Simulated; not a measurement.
# Alloy of Li2O and Li2S (28 of 32 O sites exchanged), 96 atoms, part 2 of 2

PAW.

## (3) Single point with r²SCAN

The input, in.yaml:

```yaml
crystal:
  lattice:
    - [11.064042, 0.000000, 0.000000]
    - [0.000000, 11.064042, 0.000000]
    - [0.000000, 0.000000, 11.064042]
  atoms:
    - { symbol: Li, position: [0.375089, 0.122919, 0.128356] }
    - { symbol: Li, position: [0.363720, 0.133835, 0.614600] }
    - { symbol: Li, position: [0.365341, 0.634085, 0.116592] }
    - { symbol: Li, position: [0.363876, 0.635281, 0.612928] }
    - { symbol: Li, position: [0.876897, 0.125872, 0.126114] }
    - { symbol: Li, position: [0.877938, 0.124622, 0.623405] }
    - { symbol: Li, position: [0.866443, 0.615187, 0.135653] }
    - { symbol: Li, position: [0.878983, 0.623861, 0.623447] }
    - { symbol: Li, position: [0.123719, 0.377250, 0.127283] }
    - { symbol: Li, position: [0.135671, 0.365885, 0.613008] }
    - { symbol: Li, position: [0.135725, 0.863016, 0.115727] }
    - { symbol: Li, position: [0.136590, 0.864793, 0.614726] }
    - { symbol: Li, position: [0.634840, 0.387660, 0.137581] }
    - { symbol: Li, position: [0.621998, 0.376098, 0.622697] }
    - { symbol: Li, position: [0.622083, 0.872664, 0.126092] }
    - { symbol: Li, position: [0.620965, 0.874353, 0.624371] }
    - { symbol: Li, position: [0.135762, 0.135001, 0.385360] }
    - { symbol: Li, position: [0.125814, 0.122144, 0.872096] }
    - { symbol: Li, position: [0.134428, 0.633449, 0.383493] }
    - { symbol: Li, position: [0.135636, 0.635432, 0.884987] }
    - { symbol: Li, position: [0.622105, 0.125026, 0.375051] }
    - { symbol: Li, position: [0.622797, 0.125059, 0.874976] }
    - { symbol: Li, position: [0.633096, 0.613182, 0.363184] }
    - { symbol: Li, position: [0.622025, 0.625048, 0.875042] }
    - { symbol: Li, position: [0.124976, 0.122917, 0.128473] }
    - { symbol: Li, position: [0.136224, 0.133613, 0.614867] }
    - { symbol: Li, position: [0.134311, 0.633746, 0.117016] }
    - { symbol: Li, position: [0.135997, 0.634919, 0.613283] }
    - { symbol: Li, position: [0.623206, 0.126059, 0.126248] }
    - { symbol: Li, position: [0.622238, 0.124877, 0.623631] }
    - { symbol: Li, position: [0.633414, 0.615340, 0.135633] }
    - { symbol: Li, position: [0.621053, 0.623930, 0.623521] }
    - { symbol: Li, position: [0.365387, 0.366681, 0.384022] }
    - { symbol: Li, position: [0.374898, 0.378375, 0.872913] }
    - { symbol: Li, position: [0.363895, 0.862913, 0.385335] }
    - { symbol: Li, position: [0.363751, 0.864763, 0.883756] }
    - { symbol: Li, position: [0.866423, 0.385626, 0.365256] }
    - { symbol: Li, position: [0.876942, 0.376140, 0.875773] }
    - { symbol: Li, position: [0.879059, 0.873458, 0.373820] }
    - { symbol: Li, position: [0.877865, 0.873422, 0.874625] }
    - { symbol: Li, position: [0.376306, 0.377591, 0.127577] }
    - { symbol: Li, position: [0.364850, 0.366459, 0.613629] }
    - { symbol: Li, position: [0.364947, 0.863665, 0.116423] }
    - { symbol: Li, position: [0.364002, 0.865345, 0.615360] }
    - { symbol: Li, position: [0.865174, 0.387664, 0.137641] }
    - { symbol: Li, position: [0.878163, 0.376239, 0.622808] }
    - { symbol: Li, position: [0.878165, 0.872795, 0.126247] }
    - { symbol: Li, position: [0.879281, 0.874433, 0.624440] }
    - { symbol: Li, position: [0.364379, 0.135038, 0.385490] }
    - { symbol: Li, position: [0.374196, 0.122332, 0.872314] }
    - { symbol: Li, position: [0.365790, 0.633412, 0.383379] }
    - { symbol: Li, position: [0.364279, 0.635603, 0.885015] }
    - { symbol: Li, position: [0.878052, 0.125198, 0.375212] }
    - { symbol: Li, position: [0.877280, 0.125181, 0.875070] }
    - { symbol: Li, position: [0.867334, 0.613423, 0.363409] }
    - { symbol: Li, position: [0.878013, 0.625147, 0.875204] }
    - { symbol: Li, position: [0.134331, 0.367015, 0.383800] }
    - { symbol: Li, position: [0.125039, 0.378446, 0.872966] }
    - { symbol: Li, position: [0.136086, 0.863242, 0.384933] }
    - { symbol: Li, position: [0.136192, 0.864882, 0.883516] }
    - { symbol: Li, position: [0.633514, 0.385644, 0.365273] }
    - { symbol: Li, position: [0.623087, 0.376297, 0.876000] }
    - { symbol: Li, position: [0.621026, 0.873621, 0.373953] }
    - { symbol: Li, position: [0.622268, 0.873571, 0.874843] }
    - { symbol: S, position: [0.004218, 0.996256, 0.000356] }
    - { symbol: S, position: [0.007593, 0.999240, 0.499328] }
    - { symbol: S, position: [0.000823, 0.503596, 0.003393] }
    - { symbol: S, position: [0.004154, 0.500236, 0.495961] }
    - { symbol: S, position: [0.495924, 0.996347, 0.000400] }
    - { symbol: S, position: [0.492611, 0.999362, 0.499404] }
    - { symbol: S, position: [0.499103, 0.503711, 0.003397] }
    - { symbol: S, position: [0.495920, 0.500251, 0.495946] }
    - { symbol: S, position: [0.250023, 0.250336, 0.000378] }
    - { symbol: S, position: [0.750021, 0.253788, 0.003715] }
    - { symbol: S, position: [0.750056, 0.253151, 0.496567] }
    - { symbol: S, position: [0.750048, 0.746535, 0.003145] }
    - { symbol: S, position: [0.750074, 0.746085, 0.496048] }
    - { symbol: S, position: [0.250103, 0.995734, 0.253797] }
    - { symbol: S, position: [0.250042, 0.996261, 0.746210] }
    - { symbol: S, position: [0.249980, 0.503119, 0.253111] }
    - { symbol: S, position: [0.250036, 0.503847, 0.745729] }
    - { symbol: S, position: [0.750060, 0.999236, 0.250378] }
    - { symbol: S, position: [0.750067, 0.999390, 0.749344] }
    - { symbol: S, position: [0.750021, 0.500371, 0.749231] }
    - { symbol: S, position: [0.000825, 0.253410, 0.253603] }
    - { symbol: S, position: [0.004254, 0.250398, 0.746233] }
    - { symbol: S, position: [0.004195, 0.745941, 0.250207] }
    - { symbol: S, position: [0.007521, 0.749356, 0.749238] }
    - { symbol: S, position: [0.499199, 0.253421, 0.253656] }
    - { symbol: S, position: [0.495830, 0.250430, 0.746305] }
    - { symbol: S, position: [0.495941, 0.745972, 0.250246] }
    - { symbol: S, position: [0.492602, 0.749412, 0.749334] }
    - { symbol: O, position: [0.250026, 0.249726, 0.499531] }
    - { symbol: O, position: [0.250055, 0.749579, 0.999664] }
    - { symbol: O, position: [0.250135, 0.749677, 0.499654] }
    - { symbol: O, position: [0.749930, 0.499686, 0.249677] }
  symmetry: { detect: false }
kpoints:
  mp_grid: { grid: [1, 1, 1], shift: [0.25, 0.25, 0.25] }
hamiltonian:
  xc: r2scan
scf:
  occupations: { method: fermi_dirac, width: 0.01 }
output:
  forces: true
  eigenvalues: true
  populations: true
  eigenstates: { kpoints: [[0.25, 0.25, 0.25]], e_range: [-6.0, 6.0], localisation: true }
```

Started as:

```console
> dft run in.yaml --threads 2 --pin off --max-ram 30400MiB --runs-dir r --events-out ev --progress --plain --backend cuda --devices 0, --max-vram 18GiB
```

Log:

```text
Pseudopotentials: kind: paw
Functional definition: r2SCAN
  parameter k0 = 0.174
  parameter k1 = 0.065
  parameter a1 = 4.9479
  exchange = r2scan_x(k0 = k0, k1 = k1, a1 = a1)
  correlation = r2scan_c
Crystal: 96 atoms, lattice volume = 1354.383 Å³
Basis set: ecut = 500 eV, 34457 PW (Γ), exchange–correlation on 324×324×324 points (64 copies of the dense FFT grid, shifted against one another)
Bands: 288, of which v1, the nominal top of the filled ones, is band 192 counted from 1 (191 counted from 0)
Symmetry: 1 space group operations
k-points: 1
Non-local potential: Li, projectors of the file, l = 0: 3, l = 1: 2, l = 2: 1
Non-local potential: S, projectors of the file, l = 0: 2, l = 1: 2, l = 2: 2
Non-local potential: O, projectors of the file, l = 0: 2, l = 1: 2, l = 2: 1
PAW form: soft (Blöchl's): semilocal exchange-correlation on the pseudo side does not see the compensation charge
PAW frozen core: S, regenerated for the run's functional (the file was generated under x = pbe(κ = 0.804, μ = 0.2195149727645171), c = pbe(β = 0.06672455060314922))
PAW frozen core: O, regenerated for the run's functional (the file was generated under x = pbe(κ = 0.804, μ = 0.2195149727645171), c = pbe(β = 0.06672455060314922))
PAW one-centre angular grid: Li, 302 points (default); XC on 327 of its mesh's 2665 points in the sphere
PAW one-centre angular grid: S, 302 points (default); XC on 160 Gauss nodes
PAW one-centre angular grid: O, 302 points (default); XC on 160 Gauss nodes
Initial density: superposition of atomic densities (neutral atoms: chi_scale 0, normalization atom), corrected by the library's trained network
Initial wavefunctions: pseudopotential atomic-orbital guess
Functional: x = r2scan, c = r2scan; τ floored in thin density (d = 2e-4 eV/Å³)
SCF iter   1: F=—  HF=-40899.264366 eV  |F-HF|=—  |Δ(HF+E_count)|=         —  Δρ=4.27e-3  dr2=1.96e-1  dr2_τ=3.83e-1  ethr=1.77e-3  ⟨swp⟩=6.0  Hψ=1257  notcnv=0  defer=71
preconditioner: auto → Resta (q_TF=auto, 2.211 Å⁻¹)  ε∞=3.0  [insulator: Δε(μ)=4.328 eV  Ē_g=11.200 eV  σ=0.010 eV  W_gap=1.00  n_scr=250 (ndim 8)  ℏωp=15.9 eV  f_vac=0.001  D(μ)=0.00/eV (n_scr^D=0)  ε∞_Penn≈3.0]
SCF iter   2: F=—  HF=-40901.488224 eV  |F-HF|=—  |Δ(HF+E_count)|=    2.22e0  Δρ=2.66e-3  dr2=6.23e-2  dr2_τ=5.44e-3  ethr=5.11e-5  ⟨swp⟩=3.0  Hψ=542  notcnv=0  defer=87
SCF iter   3: F=—  HF=-40901.500150 eV  |F-HF|=—  |Δ(HF+E_count)|=   1.19e-2  Δρ=1.09e-3  dr2=1.62e-2  dr2_τ=7.70e-4  ethr=1.62e-5  ⟨swp⟩=2.0  Hψ=338  notcnv=0  defer=87
SCF iter   4: F=—  HF=-40901.502392 eV  |F-HF|=—  |Δ(HF+E_count)|=   2.24e-3  Δρ=4.01e-4  dr2=2.14e-3  dr2_τ=2.23e-4  ethr=4.21e-6  ⟨swp⟩=2.0  Hψ=338  notcnv=0  defer=87
SCF iter   5: F=—  HF=-40901.503051 eV  |F-HF|=—  |Δ(HF+E_count)|=   6.60e-4  Δρ=6.51e-5  dr2=4.42e-5  dr2_τ=3.00e-6  ethr=5.56e-7  ⟨swp⟩=2.0  Hψ=338  notcnv=0  defer=87
SCF iter   6: F=—  HF=-40901.503071 eV  |F-HF|=—  |Δ(HF+E_count)|=   1.93e-5  Δρ=2.47e-5  dr2=7.47e-6  dr2_τ=7.94e-7  ethr=1.15e-8  ⟨swp⟩=2.0  Hψ=326  notcnv=0  defer=87
SCF iter   7: F=—  HF=-40901.503070 eV  |F-HF|=—  |Δ(HF+E_count)|=   5.74e-7  Δρ=1.18e-5  dr2=1.78e-6  dr2_τ=2.15e-7  ethr=1.95e-9  ⟨swp⟩=2.0  Hψ=328  notcnv=0  defer=87
SCF iter   8: F=—  HF=-40901.503070 eV  |F-HF|=—  |Δ(HF+E_count)|=   1.81e-7  Δρ=3.78e-6  dr2=1.96e-7  dr2_τ=5.25e-9  ethr=4.63e-10  ⟨swp⟩=2.0  Hψ=325  notcnv=0  defer=87
SCF iter   9: F=-40901.503070 eV  HF=-40901.503070 eV  |F-HF|=3.80e-9  |Δ(HF+E_count)|=   1.43e-8  Δρ=7.40e-7  dr2=7.95e-9  dr2_τ=2.96e-10  ethr=2.60e-11  ⟨swp⟩=17.0  Hψ=1824  notcnv=0
SCF 1 converged in 9 iterations: F = -40901.503070 eV  dr2 = 7.95e-9
NSCF: frozen V_eff on 1 k-points
SCF converged after 9 iterations
Free energy (F): -40901.503070 eV
Harris-Foulkes:  -40901.503070 eV  (|F-HF|=3.80e-9)
Internal energy: -40901.503070 eV  (E = F + TS)
E sigma→0 (E₀):  -40901.503070 eV
Fermi energy:    4.491948 eV
--- Per-component energies (eV) ---
  E_band       = -5930.467059
  E_kinetic    = 5181.984182
  E_local      = -12809.276907  (includes V_loc(G=0)·N_el)
  E_nonlocal   = -1148.567254
  E_hartree    = 4028.134811
  E_xc         = -3595.599069
  E_vxc        = -4114.424190  (∫ρ·V_xc dr)
  E_paw        = -19104.703297  (= ΣΔE_a)
  E_vpaw       = -1311.168588  (= ΣTr[D̂ρ^β])
  E_aug_tail   = -0.002087  (compensation charges beyond the density's cutoff)
  E_vtau       = 214.716950  (kinetic-family band-sum trace: ∫τ·v_τ [+ j·A + Jᵃ·Aᵃ] dr)
  E_ewald      = -13450.272216
  E_core_change = -3.201233  (= ΣΔE_core)
  E_smearing   = -0.000000  (= −TS)
  E_closure    = -0.000000  (closes the sum)
  Σ components = -40901.503070   (vs F -40901.503070, Δ=0.00e0)
--- Forces (eV/Å), atoms counted from 1 ---
  atom   1  Li     0.00053406     0.00036734    -0.00115721
  atom   2  Li    -0.00633306     0.00633722    -0.00496487
  atom   3  Li    -0.00412291     0.00752461    -0.00705735
  atom   4  Li    -0.00411777     0.00735863    -0.00788448
  atom   5  Li     0.00192465    -0.00065832     0.00066571
  atom   6  Li     0.00170227     0.00108407     0.00130020
  atom   7  Li    -0.00861753    -0.00880933     0.00627570
  atom   8  Li     0.00199190    -0.00053139     0.00168829
  atom   9  Li     0.00066213     0.00133929     0.00070177
  atom  10  Li     0.00783628    -0.00783836    -0.00652092
  atom  11  Li     0.00850905    -0.00788736    -0.00516159
  atom  12  Li     0.01005866    -0.00878549    -0.00648497
  atom  13  Li     0.00685539     0.00758943     0.00809906
  atom  14  Li     0.00280291    -0.00087529    -0.00016683
  atom  15  Li     0.00116958     0.00219701    -0.00071524
  atom  16  Li     0.00156912     0.00135364    -0.00010466
  atom  17  Li     0.00723012     0.00741271     0.00728057
  atom  18  Li     0.00250491     0.00102929     0.00313452
  atom  19  Li     0.00949484     0.00850524     0.00665275
  atom  20  Li     0.00956430     0.00533920     0.00763715
  atom  21  Li     0.00237600    -0.00019437    -0.00133159
  atom  22  Li     0.00332567    -0.00021822     0.00156115
  atom  23  Li     0.00424062    -0.00962790    -0.01082795
  atom  24  Li     0.00364621    -0.00113085    -0.00173756
  atom  25  Li     0.00037637    -0.00066015    -0.00242331
  atom  26  Li     0.00679596     0.00681993    -0.00726331
  atom  27  Li     0.00592079     0.00665591    -0.00888487
  atom  28  Li     0.00419944     0.00873354    -0.00732467
  atom  29  Li    -0.00297577    -0.00124064     0.00165595
  atom  30  Li    -0.00362553    -0.00088191    -0.00176116
  atom  31  Li     0.00783940    -0.00874540     0.00849066
  atom  32  Li    -0.00311268     0.00134780     0.00203162
  atom  33  Li    -0.00395700    -0.00923088     0.00689895
  atom  34  Li     0.00566532    -0.00111687     0.00061076
  atom  35  Li    -0.00452873    -0.00683609     0.00531351
  atom  36  Li    -0.00602868    -0.00739961     0.00713515
  atom  37  Li    -0.00632176     0.00673729    -0.01119908
  atom  38  Li     0.00022671     0.00081560     0.00185428
  atom  39  Li     0.00139461     0.00131044     0.00024701
  atom  40  Li     0.00288302     0.00186035     0.00143909
  atom  41  Li     0.00090958    -0.00073103    -0.00042169
  atom  42  Li    -0.00781603    -0.00682997    -0.00956733
  atom  43  Li    -0.00887566    -0.00883587    -0.00641008
  atom  44  Li    -0.00861461    -0.00648543    -0.00736151
  atom  45  Li    -0.00844706     0.00831910     0.00943904
  atom  46  Li    -0.00348256    -0.00079458     0.00067872
  atom  47  Li    -0.00209537     0.00114609    -0.00175031
  atom  48  Li    -0.00207248     0.00224144     0.00034938
  atom  49  Li    -0.00715415     0.00786497     0.00471837
  atom  50  Li    -0.00116304     0.00079634     0.00081906
  atom  51  Li    -0.00918572     0.00840386     0.00864052
  atom  52  Li    -0.00717398     0.00530091     0.00854940
  atom  53  Li    -0.00385913    -0.00176671    -0.00364789
  atom  54  Li    -0.00316170    -0.00118058     0.00195866
  atom  55  Li    -0.00707618    -0.00891676    -0.00915760
  atom  56  Li    -0.00443258    -0.00122573    -0.00204458
  atom  57  Li     0.00610263    -0.00984423     0.00565890
  atom  58  Li    -0.00223400    -0.00138660    -0.00092871
  atom  59  Li     0.00368881    -0.00720932     0.00636096
  atom  60  Li     0.00748640    -0.00505628     0.00717592
  atom  61  Li     0.00600683     0.00902624    -0.00811720
  atom  62  Li    -0.00187586     0.00129403     0.00031950
  atom  63  Li    -0.00175538    -0.00057656    -0.00010687
  atom  64  Li    -0.00400154     0.00112474    -0.00012943
  atom  65  S      0.00415755    -0.00518960    -0.00029889
  atom  66  S      0.00167290    -0.00132788     0.00100233
  atom  67  S      0.00387291     0.00270426     0.00223855
  atom  68  S      0.00299932     0.00024804     0.00127696
  atom  69  S     -0.00398442    -0.00478966    -0.00008039
  atom  70  S     -0.00334471    -0.00332033     0.00197767
  atom  71  S     -0.00234093     0.00143803     0.00141332
  atom  72  S     -0.00297553     0.00056597     0.00165782
  atom  73  S     -0.00100554     0.00184883     0.00066813
  atom  74  S      0.00077089     0.00387946     0.00335675
  atom  75  S      0.00039347     0.00577268    -0.00403655
  atom  76  S      0.00093050    -0.00441630     0.00583710
  atom  77  S     -0.00001813    -0.00441445    -0.00396936
  atom  78  S     -0.00083669    -0.00213771     0.00012189
  atom  79  S      0.00034078    -0.00016559    -0.00007993
  atom  80  S     -0.00015495     0.00213864     0.00201518
  atom  81  S     -0.00075850    -0.00051166    -0.00168050
  atom  82  S      0.00124858     0.00085553     0.00086084
  atom  83  S      0.00081704    -0.00135614    -0.00008039
  atom  84  S      0.00098793     0.00183634    -0.00041186
  atom  85  S      0.00257475     0.00213062     0.00381423
  atom  86  S      0.00432336     0.00036501    -0.00583914
  atom  87  S      0.00287875     0.00201628     0.00057927
  atom  88  S      0.00305612     0.00054010    -0.00248239
  atom  89  S     -0.00338167     0.00251047     0.00329245
  atom  90  S     -0.00396771     0.00123839    -0.00339435
  atom  91  S     -0.00417022     0.00157029     0.00060393
  atom  92  S     -0.00293937     0.00126416    -0.00361459
  atom  93  O      0.00018548     0.00156798    -0.00159569
  atom  94  O     -0.00160747    -0.00233107     0.00169460
  atom  95  O     -0.00237183    -0.00120062    -0.00122010
  atom  96  O      0.00341352     0.00296030     0.00365566
  max |Σ_I F_I| component: 4.23e-5 eV/Å
--- Band table (eV) ---
  k-point 0: bands = [... 180 lower levels ..., "1.8437", "1.9166", "1.9436", "1.9720", "1.9956", "2.0109", "2.0401", "2.0838", "2.1326", "2.1337", "2.3051", "2.3133", "6.6670", "6.7386", "6.7507", "7.4745", "7.5083", "7.5726", "7.6333", "7.6791", "7.7698", "7.8760", "8.0294", "8.0353", ... 84 higher levels ...]
--- Löwdin populations: 96 sites ---
  site symbol       q [e]
     0     Li      2.3459
     1     Li      2.3287
     2     Li      2.3302
     3     Li      2.3294
     4     Li      2.3442
     5     Li      2.3445
     6     Li      2.3289
     7     Li      2.3459
     8     Li      2.3472
     9     Li      2.3281
    10     Li      2.3281
    11     Li      2.3297
    12     Li      2.3262
    13     Li      2.3461
    14     Li      2.3461
    15     Li      2.3444
    16     Li      2.3280
    17     Li      2.3459
    18     Li      2.3317
    19     Li      2.3280
    20     Li      2.3456
    21     Li      2.3423
    22     Li      2.3283
    23     Li      2.3456
    24     Li      2.3460
    25     Li      2.3288
    26     Li      2.3306
    27     Li      2.3295
    28     Li      2.3443
    29     Li      2.3443
    30     Li      2.3292
    31     Li      2.3458
    32     Li      2.3302
    33     Li      2.3459
    34     Li      2.3294
    35     Li      2.3288
    36     Li      2.3289
    37     Li      2.3442
    38     Li      2.3459
    39     Li      2.3445
    40     Li      2.3473
    41     Li      2.3285
    42     Li      2.3286
    43     Li      2.3301
    44     Li      2.3260
    45     Li      2.3457
    46     Li      2.3457
    47     Li      2.3439
    48     Li      2.3280
    49     Li      2.3458
    50     Li      2.3318
    51     Li      2.3279
    52     Li      2.3460
    53     Li      2.3428
    54     Li      2.3288
    55     Li      2.3460
    56     Li      2.3305
    57     Li      2.3460
    58     Li      2.3295
    59     Li      2.3288
    60     Li      2.3291
    61     Li      2.3443
    62     Li      2.3458
    63     Li      2.3443
    64      S      7.1762
    65      S      7.1737
    66      S      7.1739
    67      S      7.1711
    68      S      7.1767
    69      S      7.1737
    70      S      7.1738
    71      S      7.1705
    72      S      7.1771
    73      S      7.1713
    74      S      7.1744
    75      S      7.1744
    76      S      7.1714
    77      S      7.1690
    78      S      7.1728
    79      S      7.1729
    80      S      7.1691
    81      S      7.1795
    82      S      7.1759
    83      S      7.1795
    84      S      7.1739
    85      S      7.1763
    86      S      7.1711
    87      S      7.1737
    88      S      7.1738
    89      S      7.1767
    90      S      7.1705
    91      S      7.1737
    92      O      7.2692
    93      O      7.2692
    94      O      7.2727
    95      O      7.2725
  spilling = 0.011651 (of n_electrons = 384.000000)
```

Run time: 19 s. Hardware: 1 × NVIDIA H100 80GB HBM3 with 2 threads of AMD EPYC 7R13, shared host; peak host memory 3 GiB.

Top filled level 2.313 eV, lowest empty level 6.667 eV: 4.35 eV apart at the single k point (¼, ¼, ¼).

The states next to the gap (eigenstates.tsv), from the top filled level:

| level (eV) | spin | filling | atoms sharing it | main element | its share | largest atom |
| --- | --- | --- | --- | --- | --- | --- |
| -0.23 | both | 2.00 | 40.3 | S | 0.74 | – |
| -0.18 | both | 2.00 | 24.9 | S | 0.75 | S79 (0.14) |
| -0.18 | both | 2.00 | 38.4 | S | 0.75 | – |
| -0.01 | both | 2.00 | 39.8 | S | 0.77 | – |
| 0.00 | both | 2.00 | 37.7 | S | 0.76 | – |
| 4.35 | both | 0.00 | 82.2 | Li | 0.74 | – |
| 4.43 | both | 0.00 | 89.7 | Li | 0.74 | – |
| 4.44 | both | 0.00 | 92.0 | Li | 0.74 | – |

Forces by r²SCAN reach 0.02 eV/Å at most on these atoms (on Li51).

## (4) Summary of results

The summary covers parts 1 to 2. Changes of volume or cell count from the first structure of part 1.

| level | time | top filled to lowest empty (eV) |
| --- | --- | --- |
| PBEsol, relaxation | 30 s (GPU) | 3.69 |
| r²SCAN | 19 s (GPU) | 4.35 |

```
     quantity                                                                         value
   relaxation                                              5 recorded steps, 2.82 eV gained
largest shift                                                                 0.24 Å (Li10)
 relaxed cell  a = 11.064 Å, b = 11.064 Å, c = 11.064 Å, α = 90.00°, β = 90.00°, γ = 90.00°
   mean bonds                                                      Li–O 2.202, Li–S 2.426 Å
```

**What this shows.** The relaxation lowers the energy by 2.82 eV; the largest shift is 0.24 Å (Li10), while the volume changes by +0.2 %. The mean lengths of the listed bonds run from Li–O 2.20 Å to Li–S 2.43 Å. With one k point the spacing samples only the states that fold onto it, so it can exceed the gap over the zone.
